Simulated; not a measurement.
# Co3Si4Ni: properties of a relaxed candidate, part 2 of 4

This session takes a relaxed cell of Co3Si4Ni and sets out to compute bands, density of states and charges, tighten the relaxation, compute its phonons and get its elastic tensor.

DFT PBE, scalar-relativistic, plane waves, PAW.

## (4) Tight relaxation for the response runs, on the response runs' mesh and smearing

Contents of input.yaml:

```yaml
crystal:
  lattice:
    - [3.139493962, 1.8125876841, 2.5759773632]
    - [-3.139493962, 1.8125876841, 2.5759773632]
    - [0.0, -3.6251753681, 2.5759773633]
  atoms:
    - { symbol: Co, position: [0.6437596003, 0.1495380955, 0.8555232334] }
    - { symbol: Co, position: [0.8555232334, 0.6437596003, 0.1495380955] }
    - { symbol: Co, position: [0.1495380955, 0.8555232334, 0.6437596003] }
    - { symbol: Si, position: [0.3445623067, 0.8425564199, 0.1524003696] }
    - { symbol: Si, position: [0.658721374, 0.658721374, 0.658721374] }
    - { symbol: Si, position: [0.1524003696, 0.3445623067, 0.8425564199] }
    - { symbol: Si, position: [0.8425564199, 0.1524003696, 0.3445623067] }
    - { symbol: Ni, position: [0.3529386007, 0.3529386007, 0.3529386007] }
basis:
  ecutwfc: 420
kpoints:
  mp_grid: { grid: [12, 12, 12] }
hamiltonian:
  xc: pbe
scf:
  occupations: { method: fermi_dirac, width: 0.15 }
output:
  forces: true
  stress: true
  eigenvalues: true
relax:
  adjacent_minimum: "off"
  f_tol: 0.001
  max_steps: 60
  cell: { stress_tol: 0.01 }
```

Launch:

```console
$ dft run input.yaml --threads 4 --pin off --max-ram 8192MiB --backend cpu --events-out ev --progress --plain --runs-dir out
```

The log of the run:

```text
Warning: RAYON_NUM_THREADS=4 ignored (pool sized by the plan → 4); use --threads N
band count auto-derived: 52 (N_el = 85.0; filled up to band 43; 51 by the electrons, moments and atoms)
Engine: dft, x86_64-unknown-linux-gnu
Pseudopotentials: kind: paw
Pseudopotential: Co, paw, valence charge 17, recommended cutoff 420 eV (normal), Co.paw
Pseudopotential: Si, paw, valence charge 4, recommended cutoff 420 eV (normal), Si.paw
Pseudopotential: Ni, paw, valence charge 18, recommended cutoff 420 eV (normal), Ni.paw
Functional definition: PBE
  parameter kappa = 0.804
  parameter beta = 0.06672455060314922
  exchange = pbe_x(kappa = kappa, mu = beta*pi^2/3)
  correlation = pbe_c(beta = beta)
Crystal: 8 atoms, lattice volume = 87.953 Å³
Basis set: ecut = 420 eV, 1743 PW (Γ), exchange–correlation on 60×60×60 points (8 copies of the dense FFT grid, shifted against one another)
Bands: 52, of which v1, the nominal top of the filled ones, is band 43 counted from 1 (42 counted from 0)
Symmetry: 3 space group operations
Space group: R3 (ITA 146), of the structure as read, at distance tolerance 4.4e-5 Å
k-points: 294 of 1728 (time reversal used)
Non-local potential: Co, projectors of the file, l = 0: 3, l = 1: 2, l = 2: 3, l = 3: 1
Non-local potential: Si, projectors of the file, l = 0: 2, l = 1: 2, l = 2: 2
Non-local potential: Ni, projectors of the file, l = 0: 3, l = 1: 2, l = 2: 3, l = 3: 1
PAW form: soft (Blöchl's): semilocal exchange-correlation on the pseudo side does not see the compensation charge
PAW one-centre angular grid: Co, 590 points (default); XC on 64 Gauss nodes
PAW one-centre angular grid: Si, 110 points (default); XC on 64 Gauss nodes
PAW one-centre angular grid: Ni, 590 points (default); XC on 64 Gauss nodes
Initial density: superposition of atomic densities (neutral atoms: chi_scale 0, normalization atom), corrected by the library's trained network
Initial wavefunctions: pseudopotential atomic-orbital guess
Functional: x = pbe(κ = 0.804, μ = 0.2195149727645171), c = pbe(β = 0.06672455060314922)
SCF iter   1: F=—  HF=-23766.066331 eV  |F-HF|=—  |Δ(HF+E_count)|=         —  Δρ=5.97e-3  dr2=1.50e-2  ethr=1.77e-3  ⟨swp⟩=7.1  Hψ=60014  notcnv=0  defer=18
preconditioner: auto → Kerker (q_TF=auto, 2.713 Å⁻¹)  [metal: Δε(μ)=0.002 eV  Ē_g=6.900 eV  σ=0.150 eV  W_gap=0.00  n_scr=26 (ndim 8)  ℏωp=28.8 eV  f_vac=0.000  D(μ)=2.91/eV (n_scr^D=20)]
SCF iter   2: F=—  HF=-23766.065613 eV  |F-HF|=—  |Δ(HF+E_count)|=   7.18e-4  Δρ=3.01e-3  dr2=4.55e-3  ethr=1.77e-5  ⟨swp⟩=2.0  Hψ=23711  notcnv=0  defer=16
SCF iter   3: F=—  HF=-23766.065445 eV  |F-HF|=—  |Δ(HF+E_count)|=   1.68e-4  Δρ=1.03e-3  dr2=5.98e-4  ethr=5.36e-6  ⟨swp⟩=2.6  Hψ=24042  notcnv=0  defer=16
SCF iter   4: F=—  HF=-23766.065370 eV  |F-HF|=—  |Δ(HF+E_count)|=   7.52e-5  Δρ=2.66e-4  dr2=8.50e-5  ethr=7.04e-7  ⟨swp⟩=2.1  Hψ=20777  notcnv=0  defer=16
SCF iter   5: F=—  HF=-23766.065587 eV  |F-HF|=—  |Δ(HF+E_count)|=   2.17e-4  Δρ=1.24e-4  dr2=9.97e-6  ethr=1.00e-7  ⟨swp⟩=2.0  Hψ=24578  notcnv=0  defer=16
SCF iter   6: F=—  HF=-23766.065585 eV  |F-HF|=—  |Δ(HF+E_count)|=   2.31e-6  Δρ=4.96e-5  dr2=1.90e-6  ethr=1.17e-8  ⟨swp⟩=2.0  Hψ=20241  notcnv=0  defer=16
SCF iter   7: F=—  HF=-23766.065584 eV  |F-HF|=—  |Δ(HF+E_count)|=   1.17e-7  Δρ=1.12e-5  dr2=1.13e-7  ethr=2.23e-9  ⟨swp⟩=1.1  Hψ=16333  notcnv=0  defer=16
SCF iter   8: F=-23766.065584 eV  HF=-23766.065584 eV  |F-HF|=3.13e-8  |Δ(HF+E_count)|=   4.38e-9  Δρ=5.92e-6  dr2=2.49e-8  ethr=1.18e-10  ⟨swp⟩=4.6  Hψ=56187  notcnv=0
SCF 1 converged in 8 iterations: F = -23766.065584 eV  dr2 = 2.49e-8
relax step   1: F+E_penalty+E_count = -23766.06558439 eV  Δ(F+E_penalty+E_count) = +0.000e0 eV  max|allowed force component| = 1.163e-2 eV/Å  Δτ_max = 0.0000 Å  P = +0.213 GPa  Ω = 87.953 Å³  (8 SCF iters, dr2 threshold 1.00e-7 eV, accepted)
Crystal: 8 atoms, lattice volume = 88.002 Å³
Initial density: handed on by an earlier stage of this run
Initial wavefunctions: those handed on with the density
iter 1 solved again at ethr=1.22e-8 eV; its pass at ethr=3.10e-3 eV (dr2=1.03e-5 eV) is discarded
SCF iter   1: F=—  HF=-23766.065430 eV  |F-HF|=—  |Δ(HF+E_count)|=         —  Δρ=1.15e-4  dr2=1.07e-5  ethr=1.22e-8  ⟨swp⟩=2.3  Hψ=64163  notcnv=0
preconditioner: auto → Kerker (q_TF=auto, 2.713 Å⁻¹)  [metal: Δε(μ)=0.006 eV  Ē_g=6.904 eV  σ=0.150 eV  W_gap=0.01  n_scr=26 (ndim 8)  ℏωp=28.8 eV  f_vac=0.000  D(μ)=2.91/eV (n_scr^D=20)]
SCF iter   2: F=—  HF=-23766.065652 eV  |F-HF|=—  |Δ(HF+E_count)|=   2.22e-4  Δρ=5.20e-5  dr2=3.20e-6  ethr=1.22e-8  ⟨swp⟩=2.0  Hψ=22795  notcnv=0
SCF iter   3: F=—  HF=-23766.065651 eV  |F-HF|=—  |Δ(HF+E_count)|=   8.20e-7  Δρ=1.92e-5  dr2=4.75e-7  ethr=3.77e-9  ⟨swp⟩=2.6  Hψ=22653  notcnv=0
iter 4 did not close the SCF: its close was put off for the readings that it lacked (scf_convergence_deferred on its scf_iter line)
SCF iter   4: F=-23766.065651 eV  HF=-23766.065651 eV  |F-HF|=3.06e-8  |Δ(HF+E_count)|=   9.10e-8  Δρ=7.24e-6  dr2=3.76e-8  ethr=5.59e-10  ⟨swp⟩=2.2  Hψ=21586  notcnv=0
iter 5 did not close the SCF: its close was put off for the readings that it lacked (scf_convergence_deferred on its scf_iter line)
SCF iter   5: F=-23766.065651 eV  HF=-23766.065651 eV  |F-HF|=1.72e-9  |Δ(HF+E_count)|=   5.31e-9  Δρ=1.22e-6  dr2=1.88e-9  ethr=4.42e-11  ⟨swp⟩=2.1  Hψ=21208  notcnv=0
SCF iter   6: F=-23766.065651 eV  HF=-23766.065651 eV  |F-HF|=4.77e-10  |Δ(HF+E_count)|=  2.33e-10  Δρ=9.39e-7  dr2=5.73e-10  ethr=2.22e-12  ⟨swp⟩=1.9  Hψ=41690  notcnv=0
SCF 2 converged in 6 iterations: F = -23766.065651 eV  dr2 = 5.73e-10
relax step   2: F+E_penalty+E_count = -23766.06565117 eV  Δ(F+E_penalty+E_count) = -6.678e-5 eV  max|allowed force component| = 8.801e-3 eV/Å  Δτ_max = 0.0005 Å  P = +0.096 GPa  Ω = 88.002 Å³  energy of the carried Pulay correction = -2.587e-5 eV  (6 SCF iters, dr2 threshold 2.98e-7 eV, accepted)
Crystal: 8 atoms, lattice volume = 88.045 Å³
iter 1 solved again at ethr=1.90e-8 eV; its pass at ethr=3.10e-3 eV (dr2=1.62e-5 eV) is discarded
SCF iter   1: F=—  HF=-23766.065447 eV  |F-HF|=—  |Δ(HF+E_count)|=         —  Δρ=1.32e-4  dr2=1.64e-5  ethr=1.90e-8  ⟨swp⟩=2.0  Hψ=64058  notcnv=0
preconditioner: auto → Kerker (q_TF=auto, 2.712 Å⁻¹)  [metal: Δε(μ)=0.006 eV  Ē_g=6.901 eV  σ=0.150 eV  W_gap=0.01  n_scr=26 (ndim 8)  ℏωp=28.8 eV  f_vac=0.000  D(μ)=2.91/eV (n_scr^D=20)]
SCF iter   2: F=—  HF=-23766.065665 eV  |F-HF|=—  |Δ(HF+E_count)|=   2.18e-4  Δρ=6.33e-5  dr2=5.27e-6  ethr=1.90e-8  ⟨swp⟩=1.0  Hψ=15288  notcnv=0
SCF iter   3: F=—  HF=-23766.065664 eV  |F-HF|=—  |Δ(HF+E_count)|=   1.42e-6  Δρ=2.65e-5  dr2=7.63e-7  ethr=6.20e-9  ⟨swp⟩=2.2  Hψ=21288  notcnv=0
iter 4 did not close the SCF: its close was put off for the readings that it lacked (scf_convergence_deferred on its scf_iter line)
SCF iter   4: F=-23766.065664 eV  HF=-23766.065664 eV  |F-HF|=3.43e-8  |Δ(HF+E_count)|=   1.50e-7  Δρ=7.72e-6  dr2=4.65e-8  ethr=8.97e-10  ⟨swp⟩=2.1  Hψ=22125  notcnv=0
iter 5 did not close the SCF: its close was put off for the readings that it lacked (scf_convergence_deferred on its scf_iter line)
SCF iter   5: F=-23766.065664 eV  HF=-23766.065664 eV  |F-HF|=1.85e-9  |Δ(HF+E_count)|=   7.88e-9  Δρ=1.43e-6  dr2=2.52e-9  ethr=5.47e-11  ⟨swp⟩=2.1  Hψ=21499  notcnv=0
SCF iter   6: F=-23766.065664 eV  HF=-23766.065664 eV  |F-HF|=5.06e-10  |Δ(HF+E_count)|=  4.47e-10  Δρ=8.76e-7  dr2=6.06e-10  ethr=2.97e-12  ⟨swp⟩=2.0  Hψ=49095  notcnv=0
SCF 3 converged in 6 iterations: F = -23766.065664 eV  dr2 = 6.06e-10
relax step   3: F+E_penalty+E_count = -23766.06566357 eV  Δ(F+E_penalty+E_count) = -1.240e-5 eV  max|allowed force component| = 3.107e-3 eV/Å  Δτ_max = 0.0008 Å  P = -0.005 GPa  Ω = 88.045 Å³  energy of the carried Pulay correction = -4.854e-5 eV  (6 SCF iters, dr2 threshold 6.48e-8 eV, accepted)
Crystal: 8 atoms, lattice volume = 88.044 Å³
iter 1 solved again at ethr=1.76e-9 eV; its pass at ethr=3.10e-3 eV (dr2=1.49e-6 eV) is discarded
SCF iter   1: F=—  HF=-23766.065447 eV  |F-HF|=—  |Δ(HF+E_count)|=         —  Δρ=3.72e-5  dr2=1.43e-6  ethr=1.76e-9  ⟨swp⟩=2.2  Hψ=57466  notcnv=0
SCF iter   2: F=—  HF=-23766.065666 eV  |F-HF|=—  |Δ(HF+E_count)|=   2.19e-4  Δρ=2.30e-5  dr2=6.42e-7  ethr=1.69e-9  ⟨swp⟩=2.0  Hψ=20839  notcnv=0
SCF iter   3: F=—  HF=-23766.065665 eV  |F-HF|=—  |Δ(HF+E_count)|=   2.32e-7  Δρ=4.20e-6  dr2=6.86e-9  ethr=7.55e-10  ⟨swp⟩=2.0  Hψ=22117  notcnv=0
SCF iter   4: F=—  HF=-23766.065665 eV  |F-HF|=—  |Δ(HF+E_count)|=  5.49e-10  Δρ=1.37e-6  dr2=1.00e-9  ethr=8.07e-12  ⟨swp⟩=2.2  Hψ=27918  notcnv=0
iter 5 did not close the SCF: its close was put off for the readings that it lacked (scf_convergence_deferred on its scf_iter line)
SCF iter   5: F=-23766.065665 eV  HF=-23766.065665 eV  |F-HF|=2.62e-10  |Δ(HF+E_count)|=  3.27e-11  Δρ=6.47e-7  dr2=2.80e-10  ethr=1.18e-12  ⟨swp⟩=2.5  Hψ=25792  notcnv=0
SCF iter   6: F=-23766.065665 eV  HF=-23766.065665 eV  |F-HF|=3.64e-12  |Δ(HF+E_count)|=  2.91e-11  Δρ=1.51e-7  dr2=1.42e-11  ethr=1.00e-12  ⟨swp⟩=3.0  Hψ=47213  notcnv=0
SCF 4 converged in 6 iterations: F = -23766.065665 eV  dr2 = 1.42e-11
relax step   4: F+E_penalty+E_count = -23766.06566532 eV  Δ(F+E_penalty+E_count) = -1.747e-6 eV  max|allowed force component| = 5.283e-4 eV/Å  Δτ_max = 0.0004 Å  P = +0.001 GPa  Ω = 88.044 Å³  energy of the carried Pulay correction = -4.790e-5 eV  (6 SCF iters, dr2 threshold 6.03e-10 eV, accepted)
Initial wavefunctions: pseudopotential atomic-orbital guess (no wavefunctions were taken with the density)
iter 1 solved again at ethr=1.48e-6 eV; its pass at ethr=3.10e-3 eV (dr2=1.26e-3 eV) is discarded
SCF iter   1: F=—  HF=-23766.065449 eV  |F-HF|=—  |Δ(HF+E_count)|=         —  Δρ=1.62e-4  dr2=4.91e-7  ethr=1.48e-6  ⟨swp⟩=3.0  Hψ=91662  notcnv=0
eigensolver tolerance schedule: the retry pair's looser diagonalisation over-reported the residual by 2568.38 of it (diagonalisation noise at an unbounded share of the residual, at the tolerance the schedule requests for it); recorded, not acted on — ethr = c·dr2/N_el stays at c = 1.0e-1
SCF iter   2: F=—  HF=-23766.065703 eV  |F-HF|=—  |Δ(HF+E_count)|=   2.54e-4  Δρ=8.23e-5  dr2=1.25e-7  ethr=5.78e-10  ⟨swp⟩=3.0  Hψ=33351  notcnv=0
SCF iter   3: F=—  HF=-23766.065713 eV  |F-HF|=—  |Δ(HF+E_count)|=   1.02e-5  Δρ=5.01e-6  dr2=6.87e-9  ethr=1.47e-10  ⟨swp⟩=1.0  Hψ=15288  notcnv=0
SCF iter   4: F=—  HF=-23766.065713 eV  |F-HF|=—  |Δ(HF+E_count)|=   1.75e-8  Δρ=7.06e-7  dr2=1.53e-10  ethr=8.08e-12  ⟨swp⟩=2.0  Hψ=20320  notcnv=0
SCF iter   5: F=—  HF=-23766.065713 eV  |F-HF|=—  |Δ(HF+E_count)|=  9.82e-11  Δρ=3.54e-7  dr2=3.84e-11  ethr=1.00e-12  ⟨swp⟩=1.0  Hψ=15294  notcnv=0
SCF iter   6: F=—  HF=-23766.065713 eV  |F-HF|=—  |Δ(HF+E_count)|=  1.46e-11  Δρ=8.77e-8  dr2=3.65e-12  ethr=1.00e-12  ⟨swp⟩=1.0  Hψ=15288  notcnv=0
iter 7 did not close the SCF: its close was put off for the readings that it lacked (scf_convergence_deferred on its scf_iter line)
SCF iter   7: F=-23766.065713 eV  HF=-23766.065713 eV  |F-HF|=3.64e-12  |Δ(HF+E_count)|=    0.00e0  Δρ=3.13e-8  dr2=5.56e-13  ethr=1.00e-12  ⟨swp⟩=1.0  Hψ=15288  notcnv=0
iter 8 did not close the SCF: its close was put off for the readings that it lacked (scf_convergence_deferred on its scf_iter line)
SCF iter   8: F=-23766.065713 eV  HF=-23766.065713 eV  |F-HF|=3.64e-12  |Δ(HF+E_count)|=  3.64e-12  Δρ=1.85e-8  dr2=1.97e-13  ethr=1.00e-12  ⟨swp⟩=1.0  Hψ=15288  notcnv=0
iter 9 did not close the SCF: its close was put off for the readings that it lacked (scf_convergence_deferred on its scf_iter line)
SCF iter   9: F=-23766.065713 eV  HF=-23766.065713 eV  |F-HF|=7.28e-12  |Δ(HF+E_count)|=    0.00e0  Δρ=7.17e-9  dr2=2.89e-14  ethr=1.00e-12  ⟨swp⟩=1.0  Hψ=15288  notcnv=0
iter 10 did not close the SCF: its close was put off for the readings that it lacked (scf_convergence_deferred on its scf_iter line)
SCF iter  10: F=-23766.065713 eV  HF=-23766.065713 eV  |F-HF|=3.64e-12  |Δ(HF+E_count)|=  7.28e-12  Δρ=5.92e-10  dr2=3.12e-16  ethr=1.00e-12  ⟨swp⟩=1.0  Hψ=15288  notcnv=0
SCF iter  11: F=-23766.065713 eV  HF=-23766.065713 eV  |F-HF|=3.64e-12  |Δ(HF+E_count)|=  3.64e-12  Δρ=1.59e-10  dr2=1.65e-17  ethr=1.00e-12  ⟨swp⟩=2.0  Hψ=41502  notcnv=0
SCF 5 converged in 11 iterations: F = -23766.065713 eV  dr2 = 1.65e-17
relax step   5: F+E_penalty+E_count = -23766.06571291 eV  Δ(F+E_penalty+E_count) = -4.759e-5 eV  max|allowed force component| = 5.325e-4 eV/Å  Δτ_max = 0.0000 Å  P = +0.002 GPa  Ω = 88.044 Å³  stress off target by 2.69e-3 GPa  SCF on the basis re-selected at this cell (its energy is not comparable with the rows above)  (11 SCF iters)
basis re-selected at this cell: Δ(F+E_penalty+E_count) = -4.759e-5 eV, ΔP = +0.001 GPa vs the last step (what re-selecting the basis moved, of the pressure what is left beyond the Pulay correction that the steps carried, after the strain that the cell walked since its last selection, with what the two solves' SCF thresholds leave and, on support functions, any second-order correction that the steps lacked; it is no measure of the basis error at this ecutwfc). This SCF's stress stands 2.69e-3 GPa from its target on what of the cell is left free (relax.cell.stress_tol is 1.00e-2 GPa) and its largest allowed force component is 5.32e-4 eV/Å (relax.f_tol is 1.00e-3 eV/Å): within both
SCF converged after 11 iterations
Free energy (F): -23766.065713 eV
Harris-Foulkes:  -23766.065713 eV  (|F-HF|=3.64e-12)
Internal energy: -23765.851180 eV  (E = F + TS)
E sigma→0 (E₀):  -23765.958446 eV
Entropy (-TS):   -0.214533 eV (-26.817 meV/atom)
Fermi energy:    16.816595 eV
--- Per-component energies (eV) ---
  E_band       = -1005.159198
  E_kinetic    = 1836.389438
  E_local      = -14989.295159  (includes V_loc(G=0)·N_el)
  E_nonlocal   = 2102.349201
  E_hartree    = 6494.149157
  E_xc         = -794.559744
  E_vxc        = -928.491789  (∫ρ·V_xc dr)
  E_paw        = -8232.973806  (= ΣΔE_a)
  E_vpaw       = -2014.410040  (= ΣTr[D̂ρ^β])
  E_aug_tail   = 0.000837  (compensation charges beyond the density's cutoff)
  E_ewald      = -10181.911105
  E_smearing   = -0.214533  (= −TS)
  E_closure    = -0.000000  (closes the sum)
  Σ components = -23766.065713   (vs F -23766.065713, Δ=0.00e0)
--- Forces (eV/Å), atoms counted from 1 ---
  atom   1  Co    -0.00019151    -0.00004218     0.00000849
  atom   2  Co     0.00013228    -0.00014476     0.00000849
  atom   3  Co     0.00005923     0.00018694     0.00000849
  atom   4  Si    -0.00020515     0.00027052     0.00024393
  atom   5  Si     0.00000000    -0.00000000    -0.00053246
  atom   6  Si    -0.00013170    -0.00031292     0.00024393
  atom   7  Si     0.00033685     0.00004241     0.00024393
  atom   8  Ni    -0.00000000    -0.00000000    -0.00022483
  max |Σ_I F_I| component: 3.75e-8 eV/Å
--- Stress (GPa, compression-positive) ---
        0.002687      -0.000000      -0.000000
        0.000000       0.002687      -0.000000
       -0.000000      -0.000000      -0.000613
  P = ⅓ Tr σ = 0.0016 GPa (0.016 kbar)
--- Band table (eV; the first three rows and the last of 294) ---
  k-point 0: bands = ["-87.2068", "-78.2930", "-78.2853", "-78.2853", "-47.6689", "-47.5966", "-47.5966", "-41.6882", "-41.6882", "-41.6619", "-41.5963", "-41.5963", "-41.5867", "-41.5627", "-41.5491", "-41.5491", "2.7908", "8.2663", "8.2663", "8.2894", "10.8691", "10.9329", "10.9329", "12.5223", "12.6327", "12.6327", "13.2365", "13.2365", "13.3200", "13.5850", "13.5850", "13.7928", "14.0618", "14.0618", "14.1326", "15.1604", "15.1604", "15.4351", "15.6445", "15.6445", "16.2032", "16.2032", "16.4062", "18.5847", "18.8107", "18.8107", "19.2057", "19.2057", "19.7679", "19.7679", "19.9226", "21.0998"]
  k-point 1: bands = ["-87.2068", "-78.2929", "-78.2857", "-78.2849", "-47.6689", "-47.5966", "-47.5966", "-41.6897", "-41.6866", "-41.6621", "-41.5992", "-41.5933", "-41.5866", "-41.5629", "-41.5492", "-41.5489", "2.8422", "7.7731", "8.3072", "8.6675", "10.5980", "10.9437", "11.3065", "12.2158", "12.4780", "12.9263", "13.2157", "13.2589", "13.3857", "13.5633", "13.6048", "13.7884", "14.0047", "14.0810", "14.2075", "15.1017", "15.2031", "15.4303", "15.6288", "15.6540", "16.1177", "16.2292", "16.4910", "18.3867", "18.5400", "18.8474", "18.9605", "19.3306", "19.8944", "19.9763", "20.0338", "21.3034"]
  k-point 2: bands = ["-87.2068", "-78.2927", "-78.2863", "-78.2846", "-47.6689", "-47.5966", "-47.5966", "-41.6909", "-41.6848", "-41.6629", "-41.6018", "-41.5906", "-41.5860", "-41.5636", "-41.5493", "-41.5488", "2.9958", "7.1663", "8.4059", "8.9915", "10.4100", "11.0287", "11.6381", "11.9117", "12.2333", "12.9931", "13.2019", "13.3656", "13.4868", "13.5611", "13.6547", "13.7799", "14.0005", "14.0588", "14.3145", "15.0303", "15.1975", "15.4089", "15.6033", "15.6796", "16.0267", "16.1883", "16.7312", "18.1123", "18.2354", "18.4852", "18.7117", "19.5246", "20.0745", "20.1577", "20.5378", "21.4351"]
  k-point 293: bands = ["-87.2068", "-78.2880", "-78.2880", "-78.2874", "-47.6690", "-47.5967", "-47.5967", "-41.6833", "-41.6795", "-41.6795", "-41.6063", "-41.5843", "-41.5773", "-41.5773", "-41.5461", "-41.5461", "6.9922", "7.0089", "7.0089", "7.0592", "9.3049", "9.5072", "9.5288", "9.5288", "13.1242", "13.1242", "13.3520", "13.3520", "13.5001", "13.5620", "13.5620", "13.7670", "14.7888", "14.7926", "14.7926", "15.0778", "15.0778", "15.2035", "15.2035", "15.2616", "15.9294", "15.9294", "16.2132", "16.3001", "21.6306", "21.6306", "21.6878", "21.7836", "22.0786", "22.0786", "22.1199", "22.1199"]
--- Relaxed structure (4 steps of the walk, 4 accepted, 1 SCFs on fresh bases) ---
  F+E_penalty+E_count = -23766.06571291 eV   max|allowed force component| = 5.325e-4 eV/Å   (the final SCF, on the basis selected at the relaxed cell)
  cell:  # Å, volume = 88.0439 Å³
    - [3.139758039163063, 1.8127401491414734, 2.5781984603814223]
    - [-3.139758039163063, 1.8127401491414734, 2.5781984603814223]
    - [8.443574793386361e-22, -3.6254802981617846, 2.578198460466612]
  atoms:
    - { symbol: Co, position: [0.6435579696006881, 0.14959718240802644, 0.8556004502927912] }
    - { symbol: Co, position: [0.8556004502927912, 0.6435579696006882, 0.14959718240802655] }
    - { symbol: Co, position: [0.14959718240802655, 0.8556004502927911, 0.6435579696006881] }
    - { symbol: Si, position: [0.34463234645873675, 0.8425532017717564, 0.15215675014793895] }
    - { symbol: Si, position: [0.6587522029099854, 0.6587522029099854, 0.6587522029099854] }
    - { symbol: Si, position: [0.15215675014793895, 0.34463234645873675, 0.8425532017717563] }
    - { symbol: Si, position: [0.8425532017717563, 0.1521567501479389, 0.34463234645873675] }
    - { symbol: Ni, position: [0.3531498965100766, 0.3531498965100766, 0.35314989651007656] }
```

It took 4.4 min on 4 threads of Intel Xeon at 2.70GHz, shared host; peak memory 1.2 GiB.

Step by step:

| step | energy from step 1 (eV/cell) | largest force component (eV/Å) | pressure (GPa) | volume (Å³) |
| --- | --- | --- | --- | --- |
| 1 | 0.0000 | 0.0116 | 0.21 | 87.95 |
| 2 | -0.0001 | 0.0088 | 0.10 | 88.00 |
| 3 | -0.0001 | 0.0031 | -0.01 | 88.05 |
| 4 | -0.0001 | 0.0005 | 0.00 | 88.04 |
| 5 | -0.0001 | 0.0005 | 0.00 | 88.04 |

Step 1 is the start. Step 5 repeats the geometry before it on a plane-wave basis chosen anew for that cell, so its energy need not be comparable with the rows above.

Lengths and angles in the start's conventional setting:

|  | before | after | change |
| --- | --- | --- | --- |
| a (Å) | 6.279 | 6.280 | 0.0 % |
| b (Å) | 6.279 | 6.280 | 0.0 % |
| c (Å) | 7.728 | 7.735 | +0.1 % |
| volume (Å³/atom) | 10.99 | 11.01 | +0.1 % |
| shortest distance (Å) | 2.316 | 2.316 | 0.0 % |
| space group (0.01 Å) | R3 | R3 | same |

The run keeps the 3 symmetry operations of the start, so it could not have lowered the symmetry.

(Part 2 of 4 ends here.)
